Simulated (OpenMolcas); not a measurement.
# CH7NS4W− ([W(NMe)(SH)4]-): a chain of runs

Wanted: a series of 9 runs (ROHF/ANO-RCC-MB, CASSCF(1,5)/ANO-RCC-VDZ, CASPT2(1,5)/ANO-RCC-VDZ, PC-NEVPT2(1,5)/ANO-RCC-VDZ, MC-PDFT[ftPBE](1,5)/ANO-RCC-VDZ, SC-NEVPT2(1,5)/ANO-RCC-VDZ, CASPT2[IPEA 0.1](1,5)/ANO-RCC-VDZ) of CH7NS4W− ([W(NMe)(SH)4]-). 

Program for the calculation: OpenMolcas 26.06.

1 further run of the same task is left out (it didn't finish).

### 1 The molecule

CH7NS4W−: 14 atoms, total charge -1, spin state doublet. As SMILES, `C[N]=[W-]([SH])([SH])([SH])[SH]`. The shape comes from GFN2-xTB, which is rough for such elements, and wasn't checked as a minimum. This is one conformer, not always the lowest.

Bond lengths: W1–N2 1.775 Å, N2–C3 1.403 Å, W1–S7 2.458 Å, W1–S9 2.459 Å, W1–S11 2.458 Å, W1–S13 2.460 Å, C3–H4 1.101 Å, C3–H5 1.101 Å, C3–H6 1.101 Å, S7–H8 1.327 Å, S9–H10 1.328 Å, S11–H12 1.327 Å, S13–H14 1.327 Å. Some angles: W1–N2–C3 179.7°, N2–W1–S7 106.8°, N2–W1–S9 106.2°, N2–W1–S11 107.0°, N2–W1–S13 106.5°, S7–W1–S9 85.3°, S7–W1–S11 146.2°, S7–W1–S13 85.3°, S9–W1–S11 85.3°, S9–W1–S13 147.2°.

### 2 A single-point energy at ROHF/ANO-RCC-MB (DKH2) (run 1)

step1.input reads:

```
* CH7NS4W Hartree-Fock
>>> EXPORT MOLCAS_PRINT=2
&GATEWAY
COORD
14
angstrom
W       -0.059600      -0.147780      -0.731380
N        0.077280       0.195340       1.005100
C        0.189400       0.473940       2.376090
H        0.479900       1.523620       2.537850
H       -0.768370       0.300290       2.890490
H        0.951200      -0.168440       2.844460
S        2.152190      -0.912690      -1.481390
H        2.741640       0.264440      -1.652090
S        0.495020       1.948030      -1.892780
H       -0.678680       2.562130      -1.802560
S       -2.379190       0.342600      -1.378860
H       -2.954000      -0.794930      -1.008200
S       -0.718560      -2.509270      -0.927940
H        0.471780      -3.077270      -0.778800
BASIS=ANO-RCC-MB
GROUP=NoSym
&SEWARD
&SCF
UHF
CHARGE=-1
SPIN=2
PRORBITALS=0
&RASSCF
FILEORB=$Project.UnaOrb
SPIN=2
NACTEL=1 0 0
INACTIVE=79
RAS2=1
OUTORBITALS=Canonical
ORBLISTING=Few
```

Run with:

```sh
$ export MOLCAS_MEM=1860
$ pymolcas step1.input > step1.log
```

The log of the run (excerpt; [...] marks lines left out):

```text
--- Start Module: gateway ---
[...]
--- Stop Module: gateway /rc=_RC_ALL_IS_WELL_ ---
[...]
      Basis functions           96
[...]
--- Start Module: scf ---
[...]
       Convergence after  28 Iterations
[...]
::    Total SCF energy                             -17818.2524980979
[...]
      Total spin, S                                     0.7591891865
[...]
--- Stop Module: scf /rc=_RC_ALL_IS_WELL_ ---
[...]
--- Start Module: rasscf ---
[...]
      Number of active orbitals                  1
[...]
      Spin quantum number                      0.5
[...]
      Active orbitals                            1
[...]
      Number of CSFs                             1
[...]
      Number of root(s) required                 1
[...]
      Convergence after 14 iterations
[...]
      printout of CI-coefficients larger than  0.05 for root  1
      energy=  -17818.238082
      conf/sym  1     Coeff  Weight
             1  u   1.00000 1.00000
      Natural orbitals and occupation numbers for root  1
      sym 1:   1.000000
      ************************************************************************************************************************
      *                                                    Final results                                                     *
[...]
::    RASSCF root number  1 Total energy: -17818.23808209
[...]
      Total electronic charge=  159.000000
      Total            charge=   -1.000000
[...]
      Dipole Moment (debye):
      Origin of the operator (angstrom)=   -0.0631   -0.1575   -0.7844
                   X=  3.4902E-01               Y=  8.8252E-01               Z=  4.4238E+00           Total=  4.5245E+00
      Center of Charge (angstrom)
[...]
--- Stop Module: rasscf /rc=_RC_ALL_IS_WELL_ ---
[...]
```

It took 66 s on 1 thread of Arm Neoverse V2, shared host; peak memory 0.56 GiB.

### 3 The excited states at CASSCF(1,5)/ANO-RCC-VDZ (DKH2, RICD fitting, 5 states averaged) (run 2)

step2.inp reads:

```
* CH7NS4W CASSCF
&GATEWAY
COORD
14
angstrom
W       -0.059600      -0.147780      -0.731380
N        0.077280       0.195340       1.005100
C        0.189400       0.473940       2.376090
H        0.479900       1.523620       2.537850
H       -0.768370       0.300290       2.890490
H        0.951200      -0.168440       2.844460
S        2.152190      -0.912690      -1.481390
H        2.741640       0.264440      -1.652090
S        0.495020       1.948030      -1.892780
H       -0.678680       2.562130      -1.802560
S       -2.379190       0.342600      -1.378860
H       -2.954000      -0.794930      -1.008200
S       -0.718560      -2.509270      -0.927940
H        0.471780      -3.077270      -0.778800
BASIS=ANO-RCC-MB
GROUP=NoSym
&SEWARD
&RASSCF
FILEORB=$CurrDir/step1.RasOrb
SPIN=2
NACTEL=1 0 0
INACTIVE=79
RAS2=5
CIROOT=5 5 1
ORBLISTING=Nothing
>>> COPY $Project.RunFile RUNFIL1
>>> COPY $Project.RasOrb INPORB
&GATEWAY
COORD
14
angstrom
W       -0.059600      -0.147780      -0.731380
N        0.077280       0.195340       1.005100
C        0.189400       0.473940       2.376090
H        0.479900       1.523620       2.537850
H       -0.768370       0.300290       2.890490
H        0.951200      -0.168440       2.844460
S        2.152190      -0.912690      -1.481390
H        2.741640       0.264440      -1.652090
S        0.495020       1.948030      -1.892780
H       -0.678680       2.562130      -1.802560
S       -2.379190       0.342600      -1.378860
H       -2.954000      -0.794930      -1.008200
S       -0.718560      -2.509270      -0.927940
H        0.471780      -3.077270      -0.778800
BASIS=ANO-RCC-VDZ
GROUP=NoSym
RICD
&SEWARD
>>> COPY $Project.RunFile RUNFIL2
&EXPBAS
&RASSCF
FILEORB=$Project.ExpOrb
SPIN=2
NACTEL=1 0 0
INACTIVE=79
RAS2=5
CIROOT=5 5 1
ORBLISTING=Few
```

Run with:

```sh
$ export MOLCAS_MEM=1860
$ pymolcas step2.inp > step2.log
```

The log of the run:

```text
--- Start Module: gateway ---

                                              &GATEWAY

                       available to each process: 1.9 GB of memory, 1 thread

++    Symmetry information:
      ---------------------

                    Character Table for C1

                             E
                    a        1  x, y, xy, Rz, z, xz, Ry, yz, Rx, I
--

++    Basis set information:
      ----------------------

      Basis set label: W.ANO-RCC...6S5P3D1F.

      Electronic valence basis set:
      ------------------
      Associated Effective Charge  74.000000 au
      Associated Actual Charge     74.000000 au
      Nuclear Model: Point charge

      Shell  nPrim  nBasis  Cartesian Spherical Contaminant
         s      24       6        X
         p      21       5        X
         d      15       3                 X
         f      11       1                 X

      Basis set label: N.ANO-RCC...2S1P.

      Electronic valence basis set:
      ------------------
      Associated Effective Charge   7.000000 au
      Associated Actual Charge      7.000000 au
      Nuclear Model: Point charge

      Shell  nPrim  nBasis  Cartesian Spherical Contaminant
         s      14       2        X
         p       9       1        X

      Basis set label: C.ANO-RCC...2S1P.

      Electronic valence basis set:
      ------------------
      Associated Effective Charge   6.000000 au
      Associated Actual Charge      6.000000 au
      Nuclear Model: Point charge

      Shell  nPrim  nBasis  Cartesian Spherical Contaminant
         s      14       2        X
         p       9       1        X

      Basis set label: H.ANO-RCC...1S.

      Electronic valence basis set:
      ------------------
      Associated Effective Charge   1.000000 au
      Associated Actual Charge      1.000000 au
      Nuclear Model: Point charge

      Shell  nPrim  nBasis  Cartesian Spherical Contaminant
         s       8       1        X

      Basis set label: S.ANO-RCC...3S2P.

      Electronic valence basis set:
      ------------------
      Associated Effective Charge  16.000000 au
      Associated Actual Charge     16.000000 au
      Nuclear Model: Point charge

      Shell  nPrim  nBasis  Cartesian Spherical Contaminant
         s      17       3        X
         p      12       2        X

      Basis set label: H.ANO-RCC...1S.

      Electronic valence basis set:
      ------------------
      Associated Effective Charge   1.000000 au
      Associated Actual Charge      1.000000 au
      Nuclear Model: Point charge

      Shell  nPrim  nBasis  Cartesian Spherical Contaminant
         s       8       1        X

      Basis set label: S.ANO-RCC...3S2P.

      Electronic valence basis set:
      ------------------
      Associated Effective Charge  16.000000 au
      Associated Actual Charge     16.000000 au
      Nuclear Model: Point charge

      Shell  nPrim  nBasis  Cartesian Spherical Contaminant
         s      17       3        X
         p      12       2        X

      Basis set label: H.ANO-RCC...1S.

      Electronic valence basis set:
      ------------------
      Associated Effective Charge   1.000000 au
      Associated Actual Charge      1.000000 au
      Nuclear Model: Point charge

      Shell  nPrim  nBasis  Cartesian Spherical Contaminant
         s       8       1        X

      Basis set label: S.ANO-RCC...3S2P.

      Electronic valence basis set:
      ------------------
      Associated Effective Charge  16.000000 au
      Associated Actual Charge     16.000000 au
      Nuclear Model: Point charge

      Shell  nPrim  nBasis  Cartesian Spherical Contaminant
         s      17       3        X
         p      12       2        X

      Basis set label: H.ANO-RCC...1S.

      Electronic valence basis set:
      ------------------
      Associated Effective Charge   1.000000 au
      Associated Actual Charge      1.000000 au
      Nuclear Model: Point charge

      Shell  nPrim  nBasis  Cartesian Spherical Contaminant
         s       8       1        X

      Basis set label: S.ANO-RCC...3S2P.

      Electronic valence basis set:
      ------------------
      Associated Effective Charge  16.000000 au
      Associated Actual Charge     16.000000 au
      Nuclear Model: Point charge

      Shell  nPrim  nBasis  Cartesian Spherical Contaminant
         s      17       3        X
         p      12       2        X

      Basis set label: H.ANO-RCC...1S.

      Electronic valence basis set:
      ------------------
      Associated Effective Charge   1.000000 au
      Associated Actual Charge      1.000000 au
      Nuclear Model: Point charge

      Shell  nPrim  nBasis  Cartesian Spherical Contaminant
         s       8       1        X
--

++    Molecular structure info:
      -------------------------

                    ************************************************
                    **** Cartesian Coordinates / bohr, angstrom ****
                    ************************************************

     Center  Label                x              y              z                     x              y              z
        1      W1              -0.112628      -0.279264      -1.382108             -0.059600      -0.147780      -0.731380
        2      N2               0.146038       0.369139       1.899364              0.077280       0.195340       1.005100
        3      C3               0.357914       0.895617       4.490159              0.189400       0.473940       2.376090
[... 10 lines of this table left out ...]
       14      H14              0.891535      -5.815198      -1.471719              0.471780      -3.077270      -0.778800

[... 165 lines left out ...]
      weights                                0.200 0.200 0.200 0.200 0.200
[... 38 lines left out ...]
      Convergence after 14 iterations
[... 10 lines left out ...]
      printout of CI-coefficients larger than  0.05 for root  1
[... 1 line left out ...]
      conf/sym  11111     Coeff  Weight
[... 4 lines left out ...]
      energy=  -17818.102325
[... 6 lines left out ...]
      printout of CI-coefficients larger than  0.05 for root  3
[... 1 line left out ...]
      conf/sym  11111     Coeff  Weight
[... 5 lines left out ...]
      energy=  -17818.101036
[... 6 lines left out ...]
      printout of CI-coefficients larger than  0.05 for root  5
[... 1 line left out ...]
      conf/sym  11111     Coeff  Weight
[... 5 lines left out ...]
      Natural orbitals and occupation numbers for root  2
[... 5 lines left out ...]
      Natural orbitals and occupation numbers for root  4
[... 6 lines left out ...]
      *                                                    Final results                                                     *
[... 6 lines left out ...]
      RASSCF energy for state  5                 -17818.06576361
[... 12 lines left out ...]
::    RASSCF root number  1 Total energy: -17818.23123280
[... 1 line left out ...]
::    RASSCF root number  3 Total energy: -17818.10145386
[... 1 line left out ...]
::    RASSCF root number  5 Total energy: -17818.06576361
[... 34 lines left out ...]
      Dipole Moment (debye):
[... 160 lines left out ...]
      Dipole Moment (debye):
[... 161 lines left out ...]
      Dipole Moment (debye):
[... 160 lines left out ...]
      Dipole Moment (debye):
[... 161 lines left out ...]
      Dipole Moment (debye):
[... 129 lines left out ...]
      Natural orbitals for root   2 are written to the RASORB.2 file
[... 1 line left out ...]
      Natural orbitals for root   4 are written to the RASORB.4 file
[... 1 line left out ...]
      Spin density orbitals for root   1 are written to the SPDORB.1 file
[... 1 line left out ...]
      Spin density orbitals for root   3 are written to the SPDORB.3 file
[... 1 line left out ...]
      Spin density orbitals for root   5 are written to the SPDORB.5 file
[... 373 lines left out ...]
      weights                                0.200 0.200 0.200 0.200 0.200
[... 38 lines left out ...]
      Convergence after 14 iterations
[... 10 lines left out ...]
      printout of CI-coefficients larger than  0.05 for root  1
[... 1 line left out ...]
      conf/sym  11111     Coeff  Weight
[... 5 lines left out ...]
      energy=  -17818.317004
[... 6 lines left out ...]
      printout of CI-coefficients larger than  0.05 for root  3
[... 1 line left out ...]
      conf/sym  11111     Coeff  Weight
[... 6 lines left out ...]
      energy=  -17818.308745
[... 5 lines left out ...]
      printout of CI-coefficients larger than  0.05 for root  5
[... 1 line left out ...]
      conf/sym  11111     Coeff  Weight
[... 5 lines left out ...]
      Natural orbitals and occupation numbers for root  2
[... 5 lines left out ...]
      Natural orbitals and occupation numbers for root  4
[... 6 lines left out ...]
      *                                                    Final results                                                     *
[... 6 lines left out ...]
      RASSCF energy for state  5                 -17818.28293234
[... 12 lines left out ...]
::    RASSCF root number  1 Total energy: -17818.43257101
[... 1 line left out ...]
::    RASSCF root number  3 Total energy: -17818.31618123
[... 1 line left out ...]
::    RASSCF root number  5 Total energy: -17818.28293234
[... 75 lines left out ...]
      Dipole Moment (debye):
[... 172 lines left out ...]
      Dipole Moment (debye):
[... 173 lines left out ...]
      Dipole Moment (debye):
[... 172 lines left out ...]
      Dipole Moment (debye):
[... 172 lines left out ...]
      Dipole Moment (debye):
[... 13 lines left out ...]
      Mulliken spin population analysis for root number:  5
      ---------------------------------------------------

++    Molecular charges:
      ------------------

      Mulliken spin population per centre and basis function type
      ---------------------------------------------------

                W1      N2      C3      H4      H5      H6      S7      H8      S9      H10     S11     H12
      1s      -0.0000  0.0000 -0.0000 -0.0000  0.0000  0.0000  0.0000  0.0010  0.0000  0.0010  0.0000  0.0010
      2s      -0.0000  0.0001  0.0000 -0.0000  0.0000  0.0000 -0.0000  0.0007 -0.0000  0.0007 -0.0000  0.0007
      2px      0.0000  0.0000  0.0000  0.0000  0.0000  0.0000 -0.0000  0.0000 -0.0000  0.0000 -0.0000  0.0000
[... 56 lines of this table left out ...]
      Total    0.6287  0.0001  0.0000 -0.0000  0.0000  0.0000  0.0882  0.0017  0.0936  0.0017  0.0885  0.0017

                S13     H14
      1s       0.0000  0.0009
      2s      -0.0000  0.0007
      2px     -0.0000  0.0000
[... 56 lines of this table left out ...]
      Total    0.0942  0.0017

      Total electronic spin=    1.000000
--

      LoProp population analysis for root number:  5
      -----------------------------------------------

++    LoProp analysis:
      ----------------

++    Static properties:
      ------------------

      LoProp Charges per center

                   W1       N2       C3       H4       H5       H6       S7       H8       S9       H10
      Nuclear     74.0000   7.0000   6.0000   1.0000   1.0000   1.0000  16.0000   1.0000  16.0000   1.0000
      Electronic -72.4499  -7.4032  -6.1488  -0.9048  -0.9050  -0.9050 -16.6586  -0.9076 -16.6666  -0.9077

      Total        1.5501  -0.4032  -0.1488   0.0952   0.0950   0.0950  -0.6586   0.0924  -0.6666   0.0923

                   S11      H12      S13      H14
      Nuclear     16.0000   1.0000  16.0000   1.0000
      Electronic -16.6598  -0.9075 -16.6672  -0.9080

      Total       -0.6598   0.0925  -0.6672   0.0920
--

      Natural Bond Order analysis for root number:  5

++    Natural Bond Order analysis
      ---------------------------
      Based on LoProp computed density
      -------------------------------------------------------------------------------------
      Atom A       Atom B       Bond Order
      -------------------------------------------------------------------------------------
      NBO located      0.933 non-bonded electrons on atom W1
      NBO located      0.963 non-bonded electrons on atom W1
      NBO located      0.985 non-bonded electrons on atom W1
      NBO located      0.989 non-bonded electrons on atom W1
      NBO located      0.991 non-bonded electrons on atom W1
      NBO located      0.998 non-bonded electrons on atom W1
      NBO located      1.000 non-bonded electrons on atom W1
      NBO located      1.000 non-bonded electrons on atom W1
      NBO located      1.000 non-bonded electrons on atom W1
      NBO located      1.000 non-bonded electrons on atom W1
      NBO located      1.000 non-bonded electrons on atom W1
      NBO located      1.000 non-bonded electrons on atom W1
      NBO located      1.000 non-bonded electrons on atom W1
      NBO located      1.000 non-bonded electrons on atom W1
      NBO located      1.000 non-bonded electrons on atom W1
      NBO located      1.000 non-bonded electrons on atom W1
      NBO located      1.000 non-bonded electrons on atom W1
      NBO located      1.000 non-bonded electrons on atom W1
      NBO located      1.000 non-bonded electrons on atom W1
      NBO located      1.000 non-bonded electrons on atom W1
      NBO located      1.000 non-bonded electrons on atom W1
      NBO located      1.000 non-bonded electrons on atom W1
      NBO located      1.000 non-bonded electrons on atom W1
      NBO located      1.000 non-bonded electrons on atom W1
      NBO located      1.000 non-bonded electrons on atom W1
      NBO located      1.000 non-bonded electrons on atom W1
      NBO located      1.000 non-bonded electrons on atom W1
      NBO located      1.000 non-bonded electrons on atom W1
      NBO located      1.000 non-bonded electrons on atom W1
      NBO located      1.000 non-bonded electrons on atom W1
      NBO located      1.000 non-bonded electrons on atom W1
      NBO located      1.000 non-bonded electrons on atom W1
      NBO located      1.000 non-bonded electrons on atom W1
      NBO located      1.000 non-bonded electrons on atom W1
      NBO located      1.000 non-bonded electrons on atom W1
      NBO located      1.001 non-bonded electrons on atom N2
      NBO located      0.928 non-bonded electrons on atom N2
      NBO located      0.999 non-bonded electrons on atom C3
      NBO located      0.997 non-bonded electrons on atom S7
      NBO located      1.000 non-bonded electrons on atom S7
      NBO located      1.000 non-bonded electrons on atom S7
      NBO located      1.000 non-bonded electrons on atom S7
      NBO located      1.000 non-bonded electrons on atom S7
      NBO located      0.997 non-bonded electrons on atom S9
      NBO located      1.000 non-bonded electrons on atom S9
      NBO located      1.000 non-bonded electrons on atom S9
      NBO located      0.999 non-bonded electrons on atom S9
      NBO located      1.000 non-bonded electrons on atom S9
      NBO located      0.997 non-bonded electrons on atom S11
      NBO located      1.000 non-bonded electrons on atom S11
      NBO located      1.000 non-bonded electrons on atom S11
      NBO located      0.999 non-bonded electrons on atom S11
      NBO located      1.000 non-bonded electrons on atom S11
      NBO located      0.981 non-bonded electrons on atom S13
      NBO located      0.997 non-bonded electrons on atom S13
      NBO located      0.999 non-bonded electrons on atom S13
      NBO located      0.999 non-bonded electrons on atom S13
      NBO located      1.000 non-bonded electrons on atom S13
      NBO located      1.000 non-bonded electrons on atom S13
      The remaining   23.711 electrons are to be considered as diffuse
--

--

      Average orbitals are written to the RASORB file
      Natural orbitals for root   1 are written to the RASORB.1 file
      Natural orbitals for root   2 are written to the RASORB.2 file
      Natural orbitals for root   3 are written to the RASORB.3 file
      Natural orbitals for root   4 are written to the RASORB.4 file
      Natural orbitals for root   5 are written to the RASORB.5 file
      Spin density orbitals for root   1 are written to the SPDORB.1 file
      Spin density orbitals for root   2 are written to the SPDORB.2 file
      Spin density orbitals for root   3 are written to the SPDORB.3 file
      Spin density orbitals for root   4 are written to the SPDORB.4 file
      Spin density orbitals for root   5 are written to the SPDORB.5 file

--- Stop Module: rasscf /rc=_RC_ALL_IS_WELL_ ---
           step2.RasOrb step2.RasOrb.1 step2.RasOrb.2 step2.RasOrb.3 step2.RasOrb.4 step2.RasOrb.5 step2.rasscf.h5 step2.SpdOrb.1 step2.SpdOrb.2 step2.SpdOrb.3 step2.SpdOrb.4
           step2.SpdOrb.5 xmldump
--- Module rasscf spent 29 seconds ---

.##################.
.# Happy landing! #.
.##################.

    Timing: Wall=117.97 User=112.63 System=5.10
```

It took 2 min on 1 thread of Arm Neoverse V2, shared host; peak memory 0.61 GiB.

The roots found:

```
excited state  energy (eV)
            1        3.145
            2        3.167
            3        3.369
            4        4.072
```

Runs 3 to 8 aren't shown in full; the table further down has their settings and results.

(Continued in part 2 of 2.)
